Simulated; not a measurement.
# Na: a trial structure relaxed, part 3 of 3

Where does Na go from the start given, F type (C2/m, No. 12)?

DFT PBE, scalar-relativistic, plane waves, PAW. Earlier steps stand in the parts before.

## (5) Full relaxation

File input.yaml:

```yaml
crystal:
  lattice:
    - [3.4507921188, -1.805173537, 0.0]
    - [3.4507921188, 1.805173537, 0.0]
    - [-2.4436451379, 0.0, 12.1142875769]
  atoms:
    - { symbol: Na, position: [0.1983903434, 0.1983903434, 0.1260097819] }
    - { symbol: Na, position: [0.8016096566, 0.8016096566, 0.8739902181] }
    - { symbol: Na, position: [0.4004422228, 0.4004422228, 0.6246361621] }
    - { symbol: Na, position: [0.5995577772, 0.5995577772, 0.3753638379] }
basis:
  ecutwfc: 420
kpoints:
  mp_grid: { grid: [14, 14, 4] }
hamiltonian:
  xc: pbe
scf:
  occupations: { method: gaussian, width: 0.1 }
output:
  forces: true
  stress: true
  eigenvalues: true
relax:
  adjacent_minimum: "off"
  f_tol: 0.01
  max_steps: 80
  cell: { stress_tol: 0.05 }
```

Output:

```text
Warning: RAYON_NUM_THREADS=1 ignored (pool sized by the plan → 1); use --threads N
Engine: dft, aarch64-unknown-linux-gnu
Pseudopotentials: kind: paw
Pseudopotential: Na, paw, valence charge 9, recommended cutoff 420 eV (normal), Na.paw
Functional definition: PBE
  parameter kappa = 0.804
  parameter beta = 0.06672455060314922
  exchange = pbe_x(kappa = kappa, mu = beta*pi^2/3)
  correlation = pbe_c(beta = beta)
Crystal: 4 atoms, lattice volume = 150.927 Å³
Basis set: ecut = 420 eV, 2971 PW (Γ), exchange–correlation on 54×54×180 points (8 copies of the dense FFT grid, shifted against one another)
Bands: 22, of which v1, the nominal top of the filled ones, is band 18 counted from 1 (17 counted from 0)
Symmetry: 4 space group operations
Space group: C2/m (ITA 12), of the structure as read, at distance tolerance 5.3e-5 Å
k-points: 219 of 784
Non-local potential: Na, projectors of the file, l = 0: 3, l = 1: 2, l = 2: 1
PAW form: soft (Blöchl's): semilocal exchange-correlation on the pseudo side does not see the compensation charge
PAW one-centre angular grid: Na, 110 points (default); XC on 64 Gauss nodes
Initial density: superposition of atomic densities (neutral atoms: chi_scale 0, normalization atom), corrected by the library's trained network
Initial wavefunctions: pseudopotential atomic-orbital guess
Functional: x = pbe(κ = 0.804, μ = 0.2195149727645171), c = pbe(β = 0.06672455060314922)
SCF iter   1: F=—  HF=-5945.656060 eV  |F-HF|=—  |Δ(HF+E_count)|=         —  Δρ=5.47e-4  dr2=2.39e-4  ethr=1.77e-3  ⟨swp⟩=4.6  Hψ=19105  notcnv=0
preconditioner: auto → Kerker (q_TF=auto, 2.149 Å⁻¹)  [metal: Δε(μ)=0.016 eV  Ē_g=3.222 eV  σ=0.100 eV  W_gap=0.09  n_scr=32 (ndim 8)  ℏωp=6.0 eV  f_vac=0.000  D(μ)=1.92/eV (n_scr^D=4)]
SCF iter   2: F=—  HF=-5945.654596 eV  |F-HF|=—  |Δ(HF+E_count)|=   1.46e-3  Δρ=2.12e-4  dr2=6.17e-5  ethr=6.64e-7  ⟨swp⟩=2.2  Hψ=10467  notcnv=0
SCF iter   3: F=—  HF=-5945.654720 eV  |F-HF|=—  |Δ(HF+E_count)|=   1.23e-4  Δρ=1.14e-4  dr2=2.84e-5  ethr=1.71e-7  ⟨swp⟩=2.1  Hψ=7873  notcnv=0
SCF iter   4: F=—  HF=-5945.654746 eV  |F-HF|=—  |Δ(HF+E_count)|=   2.60e-5  Δρ=5.78e-5  dr2=8.03e-6  ethr=7.88e-8  ⟨swp⟩=1.7  Hψ=5029  notcnv=0
SCF iter   5: F=—  HF=-5945.654753 eV  |F-HF|=—  |Δ(HF+E_count)|=   7.75e-6  Δρ=1.59e-5  dr2=4.61e-7  ethr=2.23e-8  ⟨swp⟩=1.8  Hψ=5235  notcnv=0
SCF iter   6: F=-5945.654754 eV  HF=-5945.654754 eV  |F-HF|=3.09e-10  |Δ(HF+E_count)|=   3.00e-7  Δρ=2.66e-6  dr2=1.00e-8  ethr=2.78e-10  ⟨swp⟩=4.7  Hψ=15695  notcnv=0
SCF 1 converged in 6 iterations: F = -5945.654754 eV  dr2 = 1.00e-8
relax step   1: F+E_penalty+E_count = -5945.65475365 eV  Δ(F+E_penalty+E_count) = +0.000e0 eV  max|allowed force component| = 1.172e-2 eV/Å  Δτ_max = 0.0000 Å  P = -0.125 GPa  Ω = 150.927 Å³  (6 SCF iters, dr2 threshold 1.00e-7 eV, accepted)
Crystal: 4 atoms, lattice volume = 150.420 Å³
Basis set: ecut = 420 eV, 2963 PW (Γ), exchange–correlation on 54×54×180 points (8 copies of the dense FFT grid, shifted against one another)
Initial density: handed on by an earlier stage of this run
Initial wavefunctions: those handed on with the density
iter 1 solved again at ethr=8.64e-8 eV; its pass at ethr=3.10e-3 eV (dr2=3.11e-5 eV) is discarded
SCF iter   1: F=—  HF=-5945.659875 eV  |F-HF|=—  |Δ(HF+E_count)|=         —  Δρ=5.31e-5  dr2=2.98e-5  ethr=8.64e-8  ⟨swp⟩=3.0  Hψ=28073  notcnv=0
preconditioner: auto → Kerker (q_TF=auto, 2.150 Å⁻¹)  [metal: Δε(μ)=0.009 eV  Ē_g=3.226 eV  σ=0.100 eV  W_gap=0.05  n_scr=32 (ndim 8)  ℏωp=6.1 eV  f_vac=0.000  D(μ)=1.81/eV (n_scr^D=4)]
SCF iter   2: F=—  HF=-5945.659876 eV  |F-HF|=—  |Δ(HF+E_count)|=   8.74e-7  Δρ=4.01e-5  dr2=1.82e-5  ethr=8.28e-8  ⟨swp⟩=1.0  Hψ=4818  notcnv=0
SCF iter   3: F=-5945.659876 eV  HF=-5945.659876 eV  |F-HF|=1.70e-8  |Δ(HF+E_count)|=   4.07e-7  Δρ=5.54e-6  dr2=8.28e-8  ethr=1.11e-9  ⟨swp⟩=3.8  Hψ=18827  notcnv=0
SCF 2 converged in 3 iterations: F = -5945.659876 eV  dr2 = 8.28e-8
relax step   2: F+E_penalty+E_count = -5945.65987592 eV  Δ(F+E_penalty+E_count) = -5.122e-3 eV  max|allowed force component| = 8.665e-3 eV/Å  Δτ_max = 0.0064 Å  P = -0.106 GPa  Ω = 150.420 Å³  energy of the carried Pulay correction = +5.331e-6 eV  (3 SCF iters, dr2 threshold 4.00e-7 eV, accepted)
Crystal: 4 atoms, lattice volume = 148.477 Å³
Basis set: ecut = 420 eV, 2907 PW (Γ), exchange–correlation on 54×54×180 points (8 copies of the dense FFT grid, shifted against one another)
iter 1 solved again at ethr=1.31e-6 eV; its pass at ethr=3.10e-3 eV (dr2=4.72e-4 eV) is discarded
SCF iter   1: F=—  HF=-5945.674731 eV  |F-HF|=—  |Δ(HF+E_count)|=         —  Δρ=3.51e-4  dr2=4.05e-4  ethr=1.31e-6  ⟨swp⟩=2.3  Hψ=28932  notcnv=0
preconditioner: auto → Kerker (q_TF=auto, 2.154 Å⁻¹)  [metal: Δε(μ)=0.012 eV  Ē_g=3.242 eV  σ=0.100 eV  W_gap=0.07  n_scr=32 (ndim 8)  ℏωp=6.1 eV  f_vac=0.000  D(μ)=1.58/eV (n_scr^D=4)]
SCF iter   2: F=—  HF=-5945.674772 eV  |F-HF|=—  |Δ(HF+E_count)|=   4.04e-5  Δρ=2.61e-4  dr2=2.29e-4  ethr=1.13e-6  ⟨swp⟩=1.0  Hψ=4818  notcnv=0
SCF iter   3: F=—  HF=-5945.674871 eV  |F-HF|=—  |Δ(HF+E_count)|=   9.96e-5  Δρ=9.34e-5  dr2=2.88e-5  ethr=6.37e-7  ⟨swp⟩=1.3  Hψ=4896  notcnv=0
SCF iter   4: F=-5945.674876 eV  HF=-5945.674876 eV  |F-HF|=4.59e-7  |Δ(HF+E_count)|=   4.45e-6  Δρ=1.70e-5  dr2=3.45e-7  ethr=1.11e-9  ⟨swp⟩=4.3  Hψ=22229  notcnv=0
SCF 3 converged in 4 iterations: F = -5945.674876 eV  dr2 = 3.45e-7
relax step   3: F+E_penalty+E_count = -5945.67487626 eV  Δ(F+E_penalty+E_count) = -1.500e-2 eV  max|allowed force component| = 8.063e-3 eV/Å  Δτ_max = 0.0719 Å  P = -0.021 GPa  Ω = 148.477 Å³  energy of the carried Pulay correction = +2.592e-5 eV  (4 SCF iters, dr2 threshold 4.00e-7 eV, accepted)
Crystal: 4 atoms, lattice volume = 148.094 Å³
Basis set: ecut = 420 eV, 2913 PW (Γ), exchange–correlation on 54×54×180 points (8 copies of the dense FFT grid, shifted against one another)
iter 1 solved again at ethr=5.30e-7 eV; its pass at ethr=3.10e-3 eV (dr2=1.91e-4 eV) is discarded
SCF iter   1: F=—  HF=-5945.675562 eV  |F-HF|=—  |Δ(HF+E_count)|=         —  Δρ=1.41e-4  dr2=7.43e-5  ethr=5.30e-7  ⟨swp⟩=2.9  Hψ=25278  notcnv=0
preconditioner: auto → Kerker (q_TF=auto, 2.155 Å⁻¹)  [metal: Δε(μ)=0.004 eV  Ē_g=3.248 eV  σ=0.100 eV  W_gap=0.02  n_scr=32 (ndim 8)  ℏωp=6.1 eV  f_vac=0.000  D(μ)=1.59/eV (n_scr^D=4)]
SCF iter   2: F=—  HF=-5945.675567 eV  |F-HF|=—  |Δ(HF+E_count)|=   5.32e-6  Δρ=1.05e-4  dr2=4.25e-5  ethr=2.06e-7  ⟨swp⟩=1.0  Hψ=4822  notcnv=0
SCF iter   3: F=—  HF=-5945.675571 eV  |F-HF|=—  |Δ(HF+E_count)|=   4.20e-6  Δρ=3.81e-5  dr2=5.54e-6  ethr=1.18e-7  ⟨swp⟩=1.0  Hψ=4818  notcnv=0
SCF iter   4: F=—  HF=-5945.675623 eV  |F-HF|=—  |Δ(HF+E_count)|=   5.16e-5  Δρ=6.72e-6  dr2=6.55e-8  ethr=1.54e-8  ⟨swp⟩=1.8  Hψ=7159  notcnv=0
SCF iter   5: F=—  HF=-5945.675623 eV  |F-HF|=—  |Δ(HF+E_count)|=   6.45e-8  Δρ=2.41e-6  dr2=1.28e-8  ethr=2.96e-11  ⟨swp⟩=4.0  Hψ=16180  notcnv=0
SCF iter   6: F=-5945.675623 eV  HF=-5945.675623 eV  |F-HF|=2.48e-10  |Δ(HF+E_count)|=   7.45e-9  Δρ=6.51e-7  dr2=1.54e-9  ethr=2.96e-11  ⟨swp⟩=3.8  Hψ=14084  notcnv=0
SCF 4 converged in 6 iterations: F = -5945.675623 eV  dr2 = 1.54e-9
relax step   4: F+E_penalty+E_count = -5945.67562318 eV  Δ(F+E_penalty+E_count) = -7.469e-4 eV  max|allowed force component| = 3.224e-3 eV/Å  Δτ_max = 0.0399 Å  P = -0.002 GPa  Ω = 148.094 Å³  energy of the carried Pulay correction = +3.001e-5 eV  (6 SCF iters, dr2 threshold 1.06e-8 eV, accepted)
Crystal: 4 atoms, lattice volume = 147.909 Å³
Basis set: ecut = 420 eV, 2905 PW (Γ), exchange–correlation on 54×54×180 points (8 copies of the dense FFT grid, shifted against one another)
iter 1 solved again at ethr=1.80e-7 eV; its pass at ethr=3.10e-3 eV (dr2=6.49e-5 eV) is discarded
SCF iter   1: F=—  HF=-5945.675798 eV  |F-HF|=—  |Δ(HF+E_count)|=         —  Δρ=1.20e-4  dr2=4.73e-5  ethr=1.80e-7  ⟨swp⟩=3.0  Hψ=25543  notcnv=0
preconditioner: auto → Kerker (q_TF=auto, 2.156 Å⁻¹)  [metal: Δε(μ)=0.020 eV  Ē_g=3.250 eV  σ=0.100 eV  W_gap=0.11  n_scr=32 (ndim 8)  ℏωp=6.1 eV  f_vac=0.000  D(μ)=1.60/eV (n_scr^D=4)]
SCF iter   2: F=—  HF=-5945.675802 eV  |F-HF|=—  |Δ(HF+E_count)|=   3.86e-6  Δρ=8.92e-5  dr2=2.70e-5  ethr=1.32e-7  ⟨swp⟩=1.0  Hψ=4823  notcnv=0
SCF iter   3: F=—  HF=-5945.675807 eV  |F-HF|=—  |Δ(HF+E_count)|=   5.42e-6  Δρ=3.01e-5  dr2=3.27e-6  ethr=7.49e-8  ⟨swp⟩=1.0  Hψ=4818  notcnv=0
SCF iter   4: F=—  HF=-5945.675856 eV  |F-HF|=—  |Δ(HF+E_count)|=   4.91e-5  Δρ=4.09e-6  dr2=3.23e-8  ethr=9.09e-9  ⟨swp⟩=1.7  Hψ=6119  notcnv=0
SCF iter   5: F=—  HF=-5945.675856 eV  |F-HF|=—  |Δ(HF+E_count)|=   1.99e-8  Δρ=1.69e-6  dr2=5.39e-9  ethr=8.97e-11  ⟨swp⟩=2.1  Hψ=7956  notcnv=0
SCF iter   6: F=—  HF=-5945.675856 eV  |F-HF|=—  |Δ(HF+E_count)|=   2.62e-9  Δρ=6.14e-7  dr2=7.06e-10  ethr=1.50e-11  ⟨swp⟩=2.8  Hψ=8849  notcnv=0
SCF iter   7: F=—  HF=-5945.675856 eV  |F-HF|=—  |Δ(HF+E_count)|=  3.92e-10  Δρ=1.39e-7  dr2=1.08e-10  ethr=1.96e-12  ⟨swp⟩=1.8  Hψ=5287  notcnv=0
SCF iter   8: F=-5945.675856 eV  HF=-5945.675856 eV  |F-HF|=6.37e-12  |Δ(HF+E_count)|=  1.73e-11  Δρ=4.01e-8  dr2=8.41e-12  ethr=1.00e-12  ⟨swp⟩=3.8  Hψ=14071  notcnv=0
SCF 5 converged in 8 iterations: F = -5945.675856 eV  dr2 = 8.41e-12
relax step   5: F+E_penalty+E_count = -5945.67585631 eV  Δ(F+E_penalty+E_count) = -2.331e-4 eV  max|allowed force component| = 1.141e-3 eV/Å  Δτ_max = 0.0313 Å  P = +0.008 GPa  Ω = 147.909 Å³  energy of the carried Pulay correction = +3.199e-5 eV  (8 SCF iters, accepted)
Crystal: 4 atoms, lattice volume = 147.978 Å³
Basis set: ecut = 420 eV, 2909 PW (Γ), exchange–correlation on 54×54×180 points (8 copies of the dense FFT grid, shifted against one another)
iter 1 solved again at ethr=1.75e-7 eV; its pass at ethr=3.10e-3 eV (dr2=6.30e-5 eV) is discarded
SCF iter   1: F=—  HF=-5945.675845 eV  |F-HF|=—  |Δ(HF+E_count)|=         —  Δρ=5.24e-5  dr2=5.25e-5  ethr=1.75e-7  ⟨swp⟩=2.7  Hψ=24367  notcnv=0
preconditioner: auto → Kerker (q_TF=auto, 2.156 Å⁻¹)  [metal: Δε(μ)=0.030 eV  Ē_g=3.249 eV  σ=0.100 eV  W_gap=0.17  n_scr=32 (ndim 8)  ℏωp=6.1 eV  f_vac=0.000  D(μ)=1.60/eV (n_scr^D=4)]
SCF iter   2: F=—  HF=-5945.675843 eV  |F-HF|=—  |Δ(HF+E_count)|=   1.87e-6  Δρ=3.92e-5  dr2=3.16e-5  ethr=1.46e-7  ⟨swp⟩=1.0  Hψ=4818  notcnv=0
SCF iter   3: F=—  HF=-5945.675838 eV  |F-HF|=—  |Δ(HF+E_count)|=   4.61e-6  Δρ=7.80e-6  dr2=1.19e-7  ethr=8.79e-8  ⟨swp⟩=1.0  Hψ=4827  notcnv=0
SCF iter   4: F=—  HF=-5945.675889 eV  |F-HF|=—  |Δ(HF+E_count)|=   5.04e-5  Δρ=3.84e-6  dr2=2.18e-8  ethr=3.31e-10  ⟨swp⟩=2.0  Hψ=8652  notcnv=0
SCF iter   5: F=—  HF=-5945.675889 eV  |F-HF|=—  |Δ(HF+E_count)|=   1.24e-9  Δρ=1.13e-6  dr2=3.62e-9  ethr=6.05e-11  ⟨swp⟩=2.8  Hψ=8665  notcnv=0
SCF iter   6: F=—  HF=-5945.675889 eV  |F-HF|=—  |Δ(HF+E_count)|=  5.91e-11  Δρ=3.48e-7  dr2=5.06e-10  ethr=1.01e-11  ⟨swp⟩=1.8  Hψ=5320  notcnv=0
SCF iter   7: F=—  HF=-5945.675889 eV  |F-HF|=—  |Δ(HF+E_count)|=  4.00e-11  Δρ=1.53e-7  dr2=6.08e-11  ethr=1.41e-12  ⟨swp⟩=1.0  Hψ=4819  notcnv=0
SCF iter   8: F=-5945.675889 eV  HF=-5945.675889 eV  |F-HF|=6.37e-12  |Δ(HF+E_count)|=  6.37e-12  Δρ=7.99e-8  dr2=6.79e-12  ethr=1.00e-12  ⟨swp⟩=4.0  Hψ=16613  notcnv=0
SCF 6 converged in 8 iterations: F = -5945.675889 eV  dr2 = 6.79e-12
relax step   6: F+E_penalty+E_count = -5945.67588873 eV  Δ(F+E_penalty+E_count) = -3.242e-5 eV  max|allowed force component| = 1.614e-3 eV/Å  Δτ_max = 0.0115 Å  P = +0.004 GPa  Ω = 147.978 Å³  energy of the carried Pulay correction = +3.126e-5 eV  (8 SCF iters, accepted)
Initial wavefunctions: pseudopotential atomic-orbital guess (no wavefunctions were taken with the density)
iter 1 solved again at ethr=9.78e-8 eV; its pass at ethr=3.10e-3 eV (dr2=3.52e-5 eV) is discarded
SCF iter   1: F=—  HF=-5945.674116 eV  |F-HF|=—  |Δ(HF+E_count)|=         —  Δρ=2.97e-4  dr2=2.99e-6  ethr=9.78e-8  ⟨swp⟩=3.0  Hψ=30901  notcnv=0
SCF iter   2: F=—  HF=-5945.675345 eV  |F-HF|=—  |Δ(HF+E_count)|=   1.23e-3  Δρ=1.50e-4  dr2=7.48e-7  ethr=8.30e-9  ⟨swp⟩=2.0  Hψ=7856  notcnv=0
SCF iter   3: F=—  HF=-5945.675709 eV  |F-HF|=—  |Δ(HF+E_count)|=   3.64e-4  Δρ=3.44e-6  dr2=6.35e-9  ethr=2.08e-9  ⟨swp⟩=2.0  Hψ=8811  notcnv=0
SCF iter   4: F=—  HF=-5945.675709 eV  |F-HF|=—  |Δ(HF+E_count)|=   1.33e-7  Δρ=1.06e-6  dr2=2.55e-9  ethr=1.77e-11  ⟨swp⟩=2.5  Hψ=7498  notcnv=0
SCF iter   5: F=—  HF=-5945.675709 eV  |F-HF|=—  |Δ(HF+E_count)|=   3.02e-9  Δρ=3.05e-7  dr2=1.12e-10  ethr=7.07e-12  ⟨swp⟩=2.8  Hψ=7950  notcnv=0
SCF iter   6: F=-5945.675709 eV  HF=-5945.675709 eV  |F-HF|=3.64e-12  |Δ(HF+E_count)|=  7.55e-11  Δρ=6.92e-8  dr2=6.52e-12  ethr=1.00e-12  ⟨swp⟩=4.0  Hψ=17079  notcnv=0
SCF 7 converged in 6 iterations: F = -5945.675709 eV  dr2 = 6.52e-12
relax step   7: F+E_penalty+E_count = -5945.67570895 eV  Δ(F+E_penalty+E_count) = +1.798e-4 eV  max|allowed force component| = 1.613e-3 eV/Å  Δτ_max = 0.0000 Å  P = +0.006 GPa  Ω = 147.978 Å³  stress off target by 1.83e-2 GPa  SCF on the basis re-selected at this cell (its energy is not comparable with the rows above)  (6 SCF iters)
basis re-selected at this cell: Δ(F+E_penalty+E_count) = +1.798e-4 eV, ΔP = +0.002 GPa vs the last step (what re-selecting the basis moved, of the pressure what is left beyond the Pulay correction that the steps carried, after the strain that the cell walked since its last selection, with what the two solves' SCF thresholds leave and, on support functions, any second-order correction that the steps lacked; it is no measure of the basis error at this ecutwfc). This SCF's stress stands 1.83e-2 GPa from its target on what of the cell is left free (relax.cell.stress_tol is 5.00e-2 GPa) and its largest allowed force component is 1.61e-3 eV/Å (relax.f_tol is 1.00e-2 eV/Å): within both
SCF converged after 6 iterations
Free energy (F): -5945.675709 eV
Harris-Foulkes:  -5945.675709 eV  (|F-HF|=3.64e-12)
Internal energy: -5945.667692 eV  (E = F + TS)
E sigma→0 (E₀):  -5945.671701 eV
Entropy (-TS):   -0.008016 eV (-2.004 meV/atom)
Fermi energy:    1.736769 eV
--- Per-component energies (eV) ---
  E_band       = -963.964991
  E_kinetic    = 480.678892
  E_local      = -5769.162969  (includes V_loc(G=0)·N_el)
  E_nonlocal   = 460.440889
  E_hartree    = 2110.438154
  E_xc         = -153.422288
  E_vxc        = -197.127259  (∫ρ·V_xc dr)
  E_paw        = -1052.653169  (= ΣΔE_a)
  E_vpaw       = -159.670824  (= ΣTr[D̂ρ^β])
  E_aug_tail   = -0.000114  (compensation charges beyond the density's cutoff)
  E_ewald      = -2021.987087
  E_smearing   = -0.008016  (= −TS)
  E_closure    = -0.000000  (closes the sum)
  Σ components = -5945.675709   (vs F -5945.675709, Δ=0.00e0)
--- Forces (eV/Å), atoms counted from 1 ---
  atom   1  Na    -0.00007463     0.00000000     0.00161294
  atom   2  Na     0.00007463    -0.00000000    -0.00161294
  atom   3  Na    -0.00025220     0.00000000    -0.00126254
  atom   4  Na     0.00025220    -0.00000000     0.00126254
  max |Σ_I F_I| component: 2.17e-19 eV/Å
--- Stress (GPa, compression-positive) ---
        0.007177      -0.000000       0.013597
       -0.000000       0.008880      -0.000000
        0.013597      -0.000000       0.001781
  P = ⅓ Tr σ = 0.0059 GPa (0.059 kbar)
--- Band table (eV; the first three rows and the last of 219) ---
  k-point 0: bands = ["-51.2422", "-51.2413", "-51.2413", "-51.2404", "-23.1814", "-23.1640", "-23.1640", "-23.1519", "-23.1512", "-23.1495", "-23.1492", "-23.1489", "-23.1488", "-23.1468", "-23.1467", "-23.1464", "-1.5314", "-0.5052", "-0.5049", "2.2844", "2.6903", "7.2375"]
  k-point 1: bands = ["-51.2422", "-51.2416", "-51.2410", "-51.2404", "-23.1801", "-23.1707", "-23.1573", "-23.1517", "-23.1511", "-23.1503", "-23.1497", "-23.1483", "-23.1481", "-23.1478", "-23.1469", "-23.1469", "-1.4667", "-0.9516", "0.0637", "1.5467", "3.5379", "5.9003"]
  k-point 2: bands = ["-51.2421", "-51.2418", "-51.2408", "-51.2405", "-23.1764", "-23.1763", "-23.1518", "-23.1515", "-23.1513", "-23.1511", "-23.1508", "-23.1501", "-23.1476", "-23.1475", "-23.1473", "-23.1472", "-1.2742", "-1.2716", "0.7495", "0.7513", "4.6628", "4.6651"]
  k-point 218: bands = ["-51.2405", "-51.2402", "-51.2400", "-51.2398", "-23.1821", "-23.1800", "-23.1769", "-23.1745", "-23.1637", "-23.1595", "-23.1582", "-23.1577", "-23.1551", "-23.1535", "-23.1527", "-23.1523", "2.0144", "2.0642", "2.5922", "2.9889", "3.0644", "3.5147"]
--- Relaxed structure (6 steps of the walk, 6 accepted, 1 SCFs on fresh bases) ---
  F+E_penalty+E_count = -5945.67570895 eV   max|allowed force component| = 1.613e-3 eV/Å   (the final SCF, on the basis selected at the relaxed cell)
  cell:  # Å, volume = 147.9779 Å³
    - [3.2473641495811614, -1.8606912289192377, -0.01652787566888799]
    - [3.2473641495811614, 1.8606912289192377, -0.016527875668887963]
    - [-2.357612042081534, 9.107136447960274e-17, 12.257081152940742]
  atoms:
    - { symbol: Na, position: [0.2075417561109656, 0.2075417561109656, 0.12484106569110005] }
    - { symbol: Na, position: [0.7924582438890344, 0.7924582438890344, 0.8751589343089] }
    - { symbol: Na, position: [0.3774071406912958, 0.3774071406912958, 0.6251371490368017] }
    - { symbol: Na, position: [0.6225928593087042, 0.6225928593087042, 0.3748628509631983] }
```

Run time: 2.8 min. Hardware: 1 thread of an Arm CPU, shared host; peak memory 0.77 GiB.

The steps of the relaxation:

```
step  E - E(step 1) (eV/cell)  largest force component (eV/Å)  pressure (GPa)  volume (Å³)
   1                   0.0000                          0.0117           -0.13       150.93
   2                  -0.0051                          0.0087           -0.11       150.42
   3                  -0.0201                          0.0081           -0.02       148.48
   4                  -0.0209                          0.0032            0.00       148.09
   5                  -0.0211                          0.0011            0.01       147.91
   6                  -0.0211                          0.0016            0.00       147.98
   7                  -0.0210                          0.0016            0.01       147.98
```

Step 1 is the start. Step 7 repeats the geometry before it on a plane-wave basis chosen anew for that cell, so its energy need not be comparable with the rows above.

Lengths and angles in the start's conventional setting:

|  | before | after | change |
| --- | --- | --- | --- |
| a (Å) | 6.902 | 6.495 | -5.9 % |
| b (Å) | 3.610 | 3.721 | +3.1 % |
| c (Å) | 12.358 | 12.482 | +1.0 % |
| β (°) | 101.40 | 101.18 | -0.2 % |
| volume (Å³/atom) | 37.73 | 36.99 | -2.0 % |
| shortest distance (Å) | 3.610 | 3.704 | +2.6 % |
| space group (0.01 Å) | C2/m | C2/m | same |

The run keeps the 4 symmetry operations of the start, so it could not have lowered the symmetry.

## (6) Results

This closing draws on all 3 parts. Changes of volume or cell count from the first structure of part 1.

```
           quantity                                                                        value
cell (conventional)  a = 6.495 Å, b = 3.721 Å, c = 12.482 Å, α = 90.00°, β = 101.18°, γ = 90.00°
        space group                                                                C2/m (No. 12)
             volume                                                                36.99 Å³/atom
    gap on the mesh                                                                 none (metal)
```

In words: The space group stayed C2/m, and from the first guess the volume went from 42.92 to 36.99 Å³/atom.
